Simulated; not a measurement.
# TaGe2: a trial structure relaxed, part 4 of 4

The task: take a trial cell of TaGe2 to zero force and stress.

DFT PBE, scalar-relativistic, plane waves, PAW.

## 5. Full relaxation

The end of the coarse run is made exact in the group found at a tolerance of 0.06 Å and reduced to its primitive cell.

The input, input.yaml:

```yaml
crystal:
  lattice:
    - [4.8248870932, 0.0, 0.0]
    - [-2.4124435466, 4.1784747931, 0.0]
    - [0.0, 0.0, 5.2068839967]
  atoms:
    - { symbol: Ta, position: [0.3333333333, 0.6666666667, 0.75] }
    - { symbol: Ta, position: [0.6666666667, 0.3333333333, 0.25] }
    - { symbol: Ge, position: [0.3333333333, 0.6666666667, 0.25] }
    - { symbol: Ge, position: [0.6666666667, 0.3333333333, 0.75] }
    - { symbol: Ge, position: [0.0, 0.0, 0.0] }
    - { symbol: Ge, position: [0.0, 0.0, 0.5] }
basis:
  ecutwfc: 420
kpoints:
  mp_grid: { grid: [12, 12, 8] }
hamiltonian:
  xc: pbe
scf:
  occupations: { method: gaussian, width: 0.1 }
output:
  forces: true
  stress: true
  eigenvalues: true
relax:
  adjacent_minimum: "off"
  f_tol: 0.01
  max_steps: 80
  cell: { stress_tol: 0.05 }
```

Command:

```
$ dft run input.yaml --threads 1 --pin off --max-ram 2560MiB --backend cpu --events-out ev --progress --plain --runs-dir out
```

Standard output:

```text
Warning: RAYON_NUM_THREADS=1 ignored (pool sized by the plan → 1); use --threads N
Engine: dft, x86_64-unknown-linux-gnu
Pseudopotentials: kind: paw
Pseudopotential: Ta, paw, valence charge 13, recommended cutoff 420 eV (normal), Ta.paw
Pseudopotential: Ge, paw, valence charge 14, recommended cutoff 420 eV (normal), Ge.paw
Functional definition: PBE
  parameter kappa = 0.804
  parameter beta = 0.06672455060314922
  exchange = pbe_x(kappa = kappa, mu = beta*pi^2/3)
  correlation = pbe_c(beta = beta)
Crystal: 6 atoms, lattice volume = 104.974 Å³
Basis set: ecut = 420 eV, 2021 PW (Γ), exchange–correlation on 72×72×72 points (8 copies of the dense FFT grid, shifted against one another)
Bands: 50, of which v1, the nominal top of the filled ones, is band 41 counted from 1 (40 counted from 0)
Symmetry: 24 space group operations
Space group: P63/mmc (ITA 194), of the structure as read, at distance tolerance 4.7e-5 Å
k-points: 95 of 1152
Non-local potential: Ta, projectors of the file, l = 0: 3, l = 1: 2, l = 2: 2, l = 3: 1
Non-local potential: Ge, projectors of the file, l = 0: 2, l = 1: 2, l = 2: 3, l = 3: 1
PAW form: soft (Blöchl's): semilocal exchange-correlation on the pseudo side does not see the compensation charge
PAW one-centre angular grid: Ta, 590 points (default); XC on 64 Gauss nodes
PAW one-centre angular grid: Ge, 590 points (default); XC on 64 Gauss nodes
Initial density: superposition of atomic densities (neutral atoms: chi_scale 0, normalization atom), corrected by the library's trained network
Initial wavefunctions: pseudopotential atomic-orbital guess
Functional: x = pbe(κ = 0.804, μ = 0.2195149727645171), c = pbe(β = 0.06672455060314922)
SCF iter   1: F=—  HF=-37042.824903 eV  |F-HF|=—  |Δ(HF+E_count)|=         —  Δρ=5.50e-3  dr2=3.55e-2  ethr=1.77e-3  ⟨swp⟩=5.8  Hψ=19114  notcnv=0
preconditioner: auto → Kerker (q_TF=auto, 2.618 Å⁻¹)  [metal: Δε(μ)=0.019 eV  Ē_g=18.939 eV  σ=0.100 eV  W_gap=0.11  n_scr=28 (ndim 8)  ℏωp=29.4 eV  f_vac=0.000  D(μ)=3.83/eV (n_scr^D=22)]
SCF iter   2: F=—  HF=-37042.819452 eV  |F-HF|=—  |Δ(HF+E_count)|=   5.45e-3  Δρ=3.20e-3  dr2=1.25e-2  ethr=4.33e-5  ⟨swp⟩=1.0  Hψ=5510  notcnv=0
SCF iter   3: F=—  HF=-37042.816864 eV  |F-HF|=—  |Δ(HF+E_count)|=   2.59e-3  Δρ=5.95e-4  dr2=3.19e-4  ethr=1.52e-5  ⟨swp⟩=2.0  Hψ=5669  notcnv=0
SCF iter   4: F=—  HF=-37042.816668 eV  |F-HF|=—  |Δ(HF+E_count)|=   1.96e-4  Δρ=2.74e-4  dr2=7.79e-5  ethr=3.89e-7  ⟨swp⟩=2.0  Hψ=7585  notcnv=0
SCF iter   5: F=—  HF=-37042.816757 eV  |F-HF|=—  |Δ(HF+E_count)|=   8.84e-5  Δρ=5.10e-5  dr2=3.96e-6  ethr=9.50e-8  ⟨swp⟩=2.1  Hψ=5682  notcnv=0
SCF iter   6: F=—  HF=-37042.816756 eV  |F-HF|=—  |Δ(HF+E_count)|=   6.20e-7  Δρ=1.06e-5  dr2=1.63e-7  ethr=4.83e-9  ⟨swp⟩=2.0  Hψ=5639  notcnv=0
SCF iter   7: F=-37042.816756 eV  HF=-37042.816756 eV  |F-HF|=3.71e-8  |Δ(HF+E_count)|=   6.69e-9  Δρ=3.68e-6  dr2=8.97e-9  ethr=1.22e-10  ⟨swp⟩=8.0  Hψ=17476  notcnv=0
SCF 1 converged in 7 iterations: F = -37042.816756 eV  dr2 = 8.97e-9
relax step   1: F+E_penalty+E_count = -37042.81675612 eV  Δ(F+E_penalty+E_count) = +0.000e0 eV  max|allowed force component| = 2.005e-16 eV/Å  Δτ_max = 0.0000 Å  P = -0.144 GPa  Ω = 104.974 Å³  (7 SCF iters, dr2 threshold 1.00e-7 eV, accepted)
Crystal: 6 atoms, lattice volume = 103.065 Å³
Basis set: ecut = 420 eV, 2003 PW (Γ), exchange–correlation on 72×72×72 points (8 copies of the dense FFT grid, shifted against one another)
Initial density: handed on by an earlier stage of this run
Initial wavefunctions: those handed on with the density
iter 1 solved again at ethr=2.39e-5 eV; its pass at ethr=3.10e-3 eV (dr2=1.96e-2 eV) is discarded
SCF iter   1: F=—  HF=-37042.827878 eV  |F-HF|=—  |Δ(HF+E_count)|=         —  Δρ=3.78e-3  dr2=1.99e-2  ethr=2.39e-5  ⟨swp⟩=1.1  Hψ=22802  notcnv=0
preconditioner: auto → Kerker (q_TF=auto, 2.626 Å⁻¹)  [metal: Δε(μ)=0.001 eV  Ē_g=18.913 eV  σ=0.100 eV  W_gap=0.00  n_scr=22 (ndim 8)  ℏωp=29.7 eV  f_vac=0.000  D(μ)=3.61/eV (n_scr^D=22)]
SCF iter   2: F=—  HF=-37042.823729 eV  |F-HF|=—  |Δ(HF+E_count)|=   4.15e-3  Δρ=2.21e-3  dr2=6.93e-3  ethr=2.39e-5  ⟨swp⟩=1.0  Hψ=4753  notcnv=0
SCF iter   3: F=—  HF=-37042.821511 eV  |F-HF|=—  |Δ(HF+E_count)|=   2.22e-3  Δρ=3.66e-4  dr2=1.11e-4  ethr=8.45e-6  ⟨swp⟩=2.0  Hψ=5862  notcnv=0
SCF iter   4: F=—  HF=-37042.821525 eV  |F-HF|=—  |Δ(HF+E_count)|=   1.44e-5  Δρ=1.63e-4  dr2=1.83e-5  ethr=1.36e-7  ⟨swp⟩=2.0  Hψ=8010  notcnv=0
SCF iter   5: F=—  HF=-37042.821522 eV  |F-HF|=—  |Δ(HF+E_count)|=   2.80e-6  Δρ=2.79e-5  dr2=7.65e-7  ethr=2.23e-8  ⟨swp⟩=2.0  Hψ=7730  notcnv=0
SCF iter   6: F=-37042.821522 eV  HF=-37042.821522 eV  |F-HF|=1.63e-8  |Δ(HF+E_count)|=   1.41e-9  Δρ=5.10e-6  dr2=3.23e-8  ethr=7.32e-10  ⟨swp⟩=5.1  Hψ=16839  notcnv=0
SCF 2 converged in 6 iterations: F = -37042.821522 eV  dr2 = 3.23e-8
relax step   2: F+E_penalty+E_count = -37042.82152226 eV  Δ(F+E_penalty+E_count) = -4.766e-3 eV  max|allowed force component| = 2.220e-16 eV/Å  Δτ_max = 0.0000 Å  P = +1.573 GPa  Ω = 103.065 Å³  energy of the carried Pulay correction = +5.273e-4 eV  (6 SCF iters, dr2 threshold 6.00e-7 eV, accepted)
Crystal: 6 atoms, lattice volume = 104.568 Å³
Basis set: ecut = 420 eV, 2009 PW (Γ), exchange–correlation on 72×72×72 points (8 copies of the dense FFT grid, shifted against one another)
iter 1 solved again at ethr=5.98e-6 eV; its pass at ethr=3.10e-3 eV (dr2=4.90e-3 eV) is discarded
SCF iter   1: F=—  HF=-37042.833031 eV  |F-HF|=—  |Δ(HF+E_count)|=         —  Δρ=1.70e-3  dr2=5.14e-3  ethr=5.98e-6  ⟨swp⟩=1.9  Hψ=19900  notcnv=0
preconditioner: auto → Kerker (q_TF=auto, 2.620 Å⁻¹)  [metal: Δε(μ)=0.007 eV  Ē_g=18.906 eV  σ=0.100 eV  W_gap=0.04  n_scr=22 (ndim 8)  ℏωp=29.5 eV  f_vac=0.000  D(μ)=3.74/eV (n_scr^D=22)]
SCF iter   2: F=—  HF=-37042.832130 eV  |F-HF|=—  |Δ(HF+E_count)|=   9.00e-4  Δρ=9.82e-4  dr2=1.74e-3  ethr=5.98e-6  ⟨swp⟩=1.3  Hψ=4804  notcnv=0
SCF iter   3: F=—  HF=-37042.831671 eV  |F-HF|=—  |Δ(HF+E_count)|=   4.59e-4  Δρ=1.88e-4  dr2=3.97e-5  ethr=2.13e-6  ⟨swp⟩=2.0  Hψ=5622  notcnv=0
SCF iter   4: F=—  HF=-37042.831739 eV  |F-HF|=—  |Δ(HF+E_count)|=   6.81e-5  Δρ=7.52e-5  dr2=5.93e-6  ethr=4.84e-8  ⟨swp⟩=2.0  Hψ=7882  notcnv=0
iter 5 did not close the SCF: its close was put off for the readings that it lacked (scf_convergence_deferred on its scf_iter line)
SCF iter   5: F=-37042.831737 eV  HF=-37042.831738 eV  |F-HF|=2.11e-7  |Δ(HF+E_count)|=   1.45e-6  Δρ=1.17e-5  dr2=2.97e-7  ethr=7.23e-9  ⟨swp⟩=2.0  Hψ=7879  notcnv=0
SCF iter   6: F=-37042.831737 eV  HF=-37042.831737 eV  |F-HF|=1.12e-8  |Δ(HF+E_count)|=   5.53e-8  Δρ=2.59e-6  dr2=1.01e-8  ethr=3.62e-10  ⟨swp⟩=2.6  Hψ=15091  notcnv=0
SCF 3 converged in 6 iterations: F = -37042.831737 eV  dr2 = 1.01e-8
relax step   3: F+E_penalty+E_count = -37042.83173747 eV  Δ(F+E_penalty+E_count) = -1.022e-2 eV  max|allowed force component| = 1.480e-16 eV/Å  Δτ_max = 0.0000 Å  P = -0.086 GPa  Ω = 104.568 Å³  energy of the carried Pulay correction = +1.192e-4 eV  (6 SCF iters, dr2 threshold 6.00e-7 eV, accepted)
Crystal: 6 atoms, lattice volume = 104.502 Å³
iter 1 solved again at ethr=6.12e-9 eV; its pass at ethr=3.10e-3 eV (dr2=5.02e-6 eV) is discarded
SCF iter   1: F=—  HF=-37042.831687 eV  |F-HF|=—  |Δ(HF+E_count)|=         —  Δρ=4.55e-5  dr2=5.09e-6  ethr=6.12e-9  ⟨swp⟩=2.0  Hψ=19324  notcnv=0
preconditioner: auto → Kerker (q_TF=auto, 2.620 Å⁻¹)  [metal: Δε(μ)=0.007 eV  Ē_g=18.882 eV  σ=0.100 eV  W_gap=0.04  n_scr=22 (ndim 8)  ℏωp=29.5 eV  f_vac=0.000  D(μ)=3.72/eV (n_scr^D=22)]
SCF iter   2: F=—  HF=-37042.831775 eV  |F-HF|=—  |Δ(HF+E_count)|=   8.73e-5  Δρ=2.63e-5  dr2=1.70e-6  ethr=6.12e-9  ⟨swp⟩=1.5  Hψ=4845  notcnv=0
SCF iter   3: F=—  HF=-37042.831774 eV  |F-HF|=—  |Δ(HF+E_count)|=   3.33e-7  Δρ=6.69e-6  dr2=6.65e-8  ethr=2.07e-9  ⟨swp⟩=2.0  Hψ=5643  notcnv=0
iter 4 did not close the SCF: its close was put off for the readings that it lacked (scf_convergence_deferred on its scf_iter line)
SCF iter   4: F=-37042.831774 eV  HF=-37042.831774 eV  |F-HF|=5.66e-9  |Δ(HF+E_count)|=   3.70e-8  Δρ=2.07e-6  dr2=7.77e-9  ethr=8.10e-11  ⟨swp⟩=2.0  Hψ=7890  notcnv=0
iter 5 did not close the SCF: its close was put off for the readings that it lacked (scf_convergence_deferred on its scf_iter line)
SCF iter   5: F=-37042.831774 eV  HF=-37042.831774 eV  |F-HF|=1.89e-10  |Δ(HF+E_count)|=   2.20e-9  Δρ=3.98e-7  dr2=2.98e-10  ethr=9.47e-12  ⟨swp⟩=2.5  Hψ=7235  notcnv=0
SCF iter   6: F=-37042.831774 eV  HF=-37042.831774 eV  |F-HF|=0.00e0  |Δ(HF+E_count)|=  7.28e-11  Δρ=9.65e-8  dr2=1.16e-11  ethr=1.00e-12  ⟨swp⟩=2.0  Hψ=11098  notcnv=0
SCF 4 converged in 6 iterations: F = -37042.831774 eV  dr2 = 1.16e-11
relax step   4: F+E_penalty+E_count = -37042.83177430 eV  Δ(F+E_penalty+E_count) = -3.683e-5 eV  max|allowed force component| = 2.591e-16 eV/Å  Δτ_max = 0.0000 Å  P = -0.007 GPa  Ω = 104.502 Å³  energy of the carried Pulay correction = +1.367e-4 eV  (6 SCF iters, dr2 threshold 2.99e-8 eV, accepted)
Initial wavefunctions: pseudopotential atomic-orbital guess (no wavefunctions were taken with the density)
iter 1 solved again at ethr=7.78e-9 eV; its pass at ethr=3.10e-3 eV (dr2=6.38e-6 eV) is discarded
SCF iter   1: F=—  HF=-37042.831370 eV  |F-HF|=—  |Δ(HF+E_count)|=         —  Δρ=2.59e-4  dr2=1.46e-6  ethr=7.78e-9  ⟨swp⟩=3.0  Hψ=32737  notcnv=0
preconditioner: auto → Kerker (q_TF=auto, 2.620 Å⁻¹)  [metal: Δε(μ)=0.007 eV  Ē_g=18.883 eV  σ=0.100 eV  W_gap=0.04  n_scr=22 (ndim 8)  ℏωp=29.5 eV  f_vac=0.000  D(μ)=3.72/eV (n_scr^D=22)]
SCF iter   2: F=—  HF=-37042.831600 eV  |F-HF|=—  |Δ(HF+E_count)|=   2.31e-4  Δρ=1.32e-4  dr2=3.80e-7  ethr=1.78e-9  ⟨swp⟩=1.0  Hψ=4750  notcnv=0
SCF iter   3: F=—  HF=-37042.831649 eV  |F-HF|=—  |Δ(HF+E_count)|=   4.83e-5  Δρ=1.81e-6  dr2=7.64e-10  ethr=4.63e-10  ⟨swp⟩=1.0  Hψ=4750  notcnv=0
SCF iter   4: F=—  HF=-37042.831649 eV  |F-HF|=—  |Δ(HF+E_count)|=   2.07e-9  Δρ=4.57e-7  dr2=9.97e-11  ethr=1.00e-12  ⟨swp⟩=2.0  Hψ=7899  notcnv=0
iter 5 did not close the SCF: its close was put off for the readings that it lacked (scf_convergence_deferred on its scf_iter line)
SCF iter   5: F=-37042.831649 eV  HF=-37042.831649 eV  |F-HF|=0.00e0  |Δ(HF+E_count)|=  2.91e-11  Δρ=1.44e-7  dr2=1.15e-11  ethr=1.00e-12  ⟨swp⟩=1.0  Hψ=4750  notcnv=0
iter 6 did not close the SCF: its close was put off for the readings that it lacked (scf_convergence_deferred on its scf_iter line)
SCF iter   6: F=-37042.831649 eV  HF=-37042.831649 eV  |F-HF|=0.00e0  |Δ(HF+E_count)|=  1.46e-11  Δρ=1.57e-8  dr2=1.84e-13  ethr=1.00e-12  ⟨swp⟩=1.0  Hψ=4750  notcnv=0
iter 7 did not close the SCF: its close was put off for the readings that it lacked (scf_convergence_deferred on its scf_iter line)
SCF iter   7: F=-37042.831649 eV  HF=-37042.831649 eV  |F-HF|=7.28e-12  |Δ(HF+E_count)|=  1.46e-11  Δρ=7.27e-9  dr2=3.13e-14  ethr=1.00e-12  ⟨swp⟩=1.0  Hψ=4750  notcnv=0
iter 8 did not close the SCF: its close was put off for the readings that it lacked (scf_convergence_deferred on its scf_iter line)
SCF iter   8: F=-37042.831649 eV  HF=-37042.831649 eV  |F-HF|=7.28e-12  |Δ(HF+E_count)|=  1.46e-11  Δρ=1.81e-9  dr2=4.10e-15  ethr=1.00e-12  ⟨swp⟩=1.0  Hψ=4750  notcnv=0
SCF iter   9: F=-37042.831649 eV  HF=-37042.831649 eV  |F-HF|=0.00e0  |Δ(HF+E_count)|=    0.00e0  Δρ=3.68e-10  dr2=1.19e-16  ethr=1.00e-12  ⟨swp⟩=1.0  Hψ=9880  notcnv=0
SCF 5 converged in 9 iterations: F = -37042.831649 eV  dr2 = 1.19e-16
relax step   5: F+E_penalty+E_count = -37042.83164880 eV  Δ(F+E_penalty+E_count) = +1.255e-4 eV  max|allowed force component| = 4.395e-16 eV/Å  Δτ_max = 0.0000 Å  P = -0.007 GPa  Ω = 104.502 Å³  stress off target by 1.16e-2 GPa  SCF on the basis re-selected at this cell (its energy is not comparable with the rows above)  (9 SCF iters)
basis re-selected at this cell: Δ(F+E_penalty+E_count) = +1.255e-4 eV, ΔP = -0.001 GPa vs the last step (what re-selecting the basis moved, of the pressure what is left beyond the Pulay correction that the steps carried, after the strain that the cell walked since its last selection, with what the two solves' SCF thresholds leave and, on support functions, any second-order correction that the steps lacked; it is no measure of the basis error at this ecutwfc). This SCF's stress stands 1.16e-2 GPa from its target on what of the cell is left free (relax.cell.stress_tol is 5.00e-2 GPa) and its largest allowed force component is 4.39e-16 eV/Å (relax.f_tol is 1.00e-2 eV/Å): within both
SCF converged after 9 iterations
Free energy (F): -37042.831649 eV
Harris-Foulkes:  -37042.831649 eV  (|F-HF|=0.00e0)
Internal energy: -37042.813057 eV  (E = F + TS)
E sigma→0 (E₀):  -37042.822353 eV
Entropy (-TS):   -0.018591 eV (-3.099 meV/atom)
Fermi energy:    14.949148 eV
--- Per-component energies (eV) ---
  E_band       = -563.426998
  E_kinetic    = 1177.885084
  E_local      = -9373.615677  (includes V_loc(G=0)·N_el)
  E_nonlocal   = 1698.417530
  E_hartree    = 4034.928170
  E_xc         = -740.906341
  E_vxc        = -668.843878  (∫ρ·V_xc dr)
  E_paw        = -24866.905282  (= ΣΔE_a)
  E_vpaw       = -1467.127997  (= ΣTr[D̂ρ^β])
  E_aug_tail   = 0.001601  (compensation charges beyond the density's cutoff)
  E_ewald      = -8972.618143
  E_smearing   = -0.018591  (= −TS)
  E_closure    = -0.000000  (closes the sum)
  Σ components = -37042.831649   (vs F -37042.831649, Δ=0.00e0)
--- Forces (eV/Å), atoms counted from 1 ---
  atom   1  Ta    -0.00000000    -0.00000000     0.00000000
  atom   2  Ta     0.00000000     0.00000000     0.00000000
  atom   3  Ge    -0.00000000    -0.00000000     0.00000000
  atom   4  Ge     0.00000000     0.00000000     0.00000000
  atom   5  Ge     0.00000000    -0.00000000    -0.00000000
  atom   6  Ge     0.00000000    -0.00000000     0.00000000
  max |Σ_I F_I| component: 2.78e-17 eV/Å
--- Stress (GPa, compression-positive) ---
       -0.005372      -0.000000       0.000000
       -0.000000      -0.005372       0.000000
        0.000000       0.000000      -0.011640
  P = ⅓ Tr σ = -0.0075 GPa (-0.075 kbar)
--- Band table (eV; the first three rows and the last of 95) ---
  k-point 0: bands = ["-53.4669", "-53.4643", "-20.0825", "-20.0236", "-19.9442", "-19.9442", "-19.9168", "-19.9168", "-9.8150", "-9.7160", "-9.7160", "-9.6488", "-9.6488", "-9.6417", "-9.6417", "-9.6081", "-9.6081", "-9.5424", "-9.3037", "-9.3032", "-9.2946", "-9.2946", "-9.2907", "-9.2907", "-9.2655", "-9.2655", "-9.2590", "-9.2590", "2.0989", "5.8559", "8.0415", "8.3695", "10.2393", "10.2393", "11.5820", "11.7126", "11.7126", "13.7089", "13.7089", "14.1411", "14.1411", "15.2325", "15.9361", "16.3440", "17.0507", "17.0507", "17.1352", "17.1352", "18.2457", "19.6168"]
  k-point 1: bands = ["-53.4668", "-53.4644", "-20.0813", "-20.0270", "-19.9432", "-19.9432", "-19.9179", "-19.9179", "-9.8046", "-9.7120", "-9.7120", "-9.6485", "-9.6485", "-9.6419", "-9.6419", "-9.6123", "-9.6123", "-9.5528", "-9.3006", "-9.3002", "-9.2945", "-9.2945", "-9.2908", "-9.2908", "-9.2649", "-9.2649", "-9.2589", "-9.2589", "2.1934", "5.6025", "8.1287", "8.4600", "10.2586", "10.2586", "11.5623", "11.5623", "11.9014", "13.7759", "13.7759", "14.3581", "14.3581", "14.6330", "14.6462", "16.7897", "16.7897", "17.1164", "17.1164", "17.3677", "19.1461", "19.6088"]
  k-point 2: bands = ["-53.4665", "-53.4646", "-20.0776", "-20.0360", "-19.9403", "-19.9403", "-19.9209", "-19.9209", "-9.7750", "-9.7005", "-9.7005", "-9.6476", "-9.6476", "-9.6426", "-9.6426", "-9.6242", "-9.6242", "-9.5823", "-9.2942", "-9.2942", "-9.2930", "-9.2928", "-9.2914", "-9.2914", "-9.2635", "-9.2635", "-9.2589", "-9.2589", "2.4730", "4.9833", "8.4232", "8.7165", "10.3218", "10.3218", "11.2397", "11.2397", "12.2372", "13.1890", "13.9769", "13.9769", "14.2561", "14.8378", "14.8378", "16.2563", "16.2563", "17.0204", "17.0204", "18.0579", "19.4413", "19.9977"]
  k-point 94: bands = ["-53.4655", "-53.4655", "-20.0656", "-20.0656", "-19.9333", "-19.9333", "-19.9285", "-19.9285", "-9.6790", "-9.6790", "-9.6619", "-9.6619", "-9.6612", "-9.6612", "-9.6455", "-9.6455", "-9.6433", "-9.6433", "-9.2993", "-9.2993", "-9.2956", "-9.2956", "-9.2791", "-9.2791", "-9.2631", "-9.2631", "-9.2619", "-9.2619", "5.4181", "5.4181", "6.0649", "6.0649", "8.5161", "8.5161", "12.3379", "12.3379", "13.2300", "13.2300", "13.9695", "13.9695", "15.5641", "15.5641", "16.0726", "16.0726", "17.1675", "17.1675", "17.9960", "17.9960", "19.2181", "19.2181"]
--- Relaxed structure (4 steps of the walk, 4 accepted, 1 SCFs on fresh bases) ---
  F+E_penalty+E_count = -37042.83164880 eV   max|allowed force component| = 4.395e-16 eV/Å   (the final SCF, on the basis selected at the relaxed cell)
  cell:  # Å, volume = 104.5015 Å³
    - [4.791658650042711, 0.0, 0.0]
    - [-2.3958293250213556, 4.149698117200437, 0.0]
    - [0.0, 0.0, 5.2555749619758645]
  atoms:
    - { symbol: Ta, position: [0.33333333333333337, 0.6666666666666667, 0.7500000000000001] }
    - { symbol: Ta, position: [0.6666666666666667, 0.33333333333333337, 0.25] }
    - { symbol: Ge, position: [0.33333333333333337, 0.6666666666666667, 0.25] }
    - { symbol: Ge, position: [0.6666666666666667, 0.33333333333333337, 0.7500000000000001] }
    - { symbol: Ge, position: [2.1140891552638987e-35, -4.5451534624963276e-35, -5.137242739099081e-37] }
    - { symbol: Ge, position: [2.8407043352355957e-35, -3.008763559680668e-35, 0.5] }
```

It took 39 s on 1 thread of AMD EPYC 9R45 (Zen 5), shared host; peak memory 0.67 GiB.

Step by step:

```csv
step,E - E(step 1) (eV/cell),largest force component (eV/Å),pressure (GPa),volume (Å³)
1,0.0000,0.0000,-0.14,104.97
2,-0.0048,0.0000,1.57,103.06
3,-0.0150,0.0000,-0.09,104.57
4,-0.0150,0.0000,-0.01,104.50
5,-0.0149,0.0000,-0.01,104.50
```

Step 1 is the start. Step 5 repeats the geometry before it on a plane-wave basis chosen anew for that cell, so its energy need not be comparable with the rows above.

|  | before | after | change |
| --- | --- | --- | --- |
| a (Å) | 4.825 | 4.792 | -0.7 % |
| b (Å) | 4.825 | 4.792 | -0.7 % |
| c (Å) | 5.207 | 5.256 | +0.9 % |
| volume (Å³/atom) | 17.50 | 17.42 | -0.5 % |
| shortest distance (Å) | 2.603 | 2.628 | +0.9 % |
| space group (0.01 Å) | P6_3/mmc | P6_3/mmc | same |

Forces and stress were held to the start's 24 operations: a distortion of lower symmetry was not tested.

## 6. Variant: xc_grid 1

input.yaml, as its differences from that of step 5:

```diff
@@ -2,5 +2,5 @@
   lattice:
-    - [4.8248870932, 0.0, 0.0]
-    - [-2.4124435466, 4.1784747931, 0.0]
-    - [0.0, 0.0, 5.2068839967]
+    - [4.79165865, 0.0, 0.0]
+    - [-2.395829325, 4.1496981172, 0.0]
+    - [0.0, 0.0, 5.255574962]
   atoms:
@@ -14,2 +14,3 @@
   ecutwfc: 420
+  xc_grid: 1
 kpoints:
@@ -22,8 +23,3 @@
   forces: true
+  eigenvalues: true
   stress: true
-  eigenvalues: true
-relax:
-  adjacent_minimum: "off"
-  f_tol: 0.01
-  max_steps: 80
-  cell: { stress_tol: 0.05 }
```

Command:

```
$ dft run input.yaml --threads 1 --pin off --max-ram 2560MiB --backend cpu --events-out ev --progress --plain --runs-dir out
```

Standard output, cut to the lines that bear on the results:

```text
Warning: RAYON_NUM_THREADS=1 ignored (pool sized by the plan → 1); use --threads N
[...]
[... 4 set-up lines as earlier in the session ...]
[...]
Crystal: 6 atoms, lattice volume = 104.502 Å³
Basis set: ecut = 420 eV, 2009 PW (Γ)
[...]
  atom   3  Ge     0.00000000    -0.00000000     0.00000000
  atom   4  Ge     0.00000000     0.00000000     0.00000000
  atom   5  Ge    -0.00000000     0.00000000    -0.00000000
  atom   6  Ge    -0.00000000     0.00000000     0.00000000
[...]
--- Stress (GPa, compression-positive) ---
       -0.005383       0.000000       0.000000
        0.000000      -0.005383       0.000000
        0.000000       0.000000      -0.010881
  P = ⅓ Tr σ = -0.0072 GPa (-0.072 kbar)
--- Band table (eV; the first three rows and the last of 95) ---
[...]
```

Wall time 6.9 s (1 thread of AMD EPYC 9R45 (Zen 5), shared host); peak memory 0.64 GiB.

```
    run     ending  energy change  pressure (GPa)  gap (eV)  force (eV/Å)  cycles   time
 step 5  converged              0             0.0      0.00          0.00       -   39 s
variant  converged   0.0 meV/atom             0.0      0.00          0.00       7  6.9 s
```

Changing the numerical grids hardly moves the energy: 0.0 meV/atom.

## 7. Results

This closing draws on all 4 parts. Changes of volume or cell count from the first structure of part 1.

```
                              quantity                                                                       value
symmetry at the end (tolerance 0.05 Å)                                              space group P6_3/mmc (No. 194)
                     conventional cell  a = 4.792 Å, b = 4.792 Å, c = 5.256 Å, α = 90.00°, β = 90.00°, γ = 120.00°
                                volume                                                               17.42 Å³/atom
              energy over the elements                                                               +0.27 eV/atom
                       gap on the mesh                                                                none (metal)
```

**Reading.** The space group P6_3/mmc (No. 194) is kept, and the volume per atom shrinks by 15.4 % from the first guess. The formation energy is positive, so the separate elements lie lower. No finished test with a distortion of lower symmetry is shown, so the end may be a saddle point. The runs treat Ta without spin-orbit coupling.
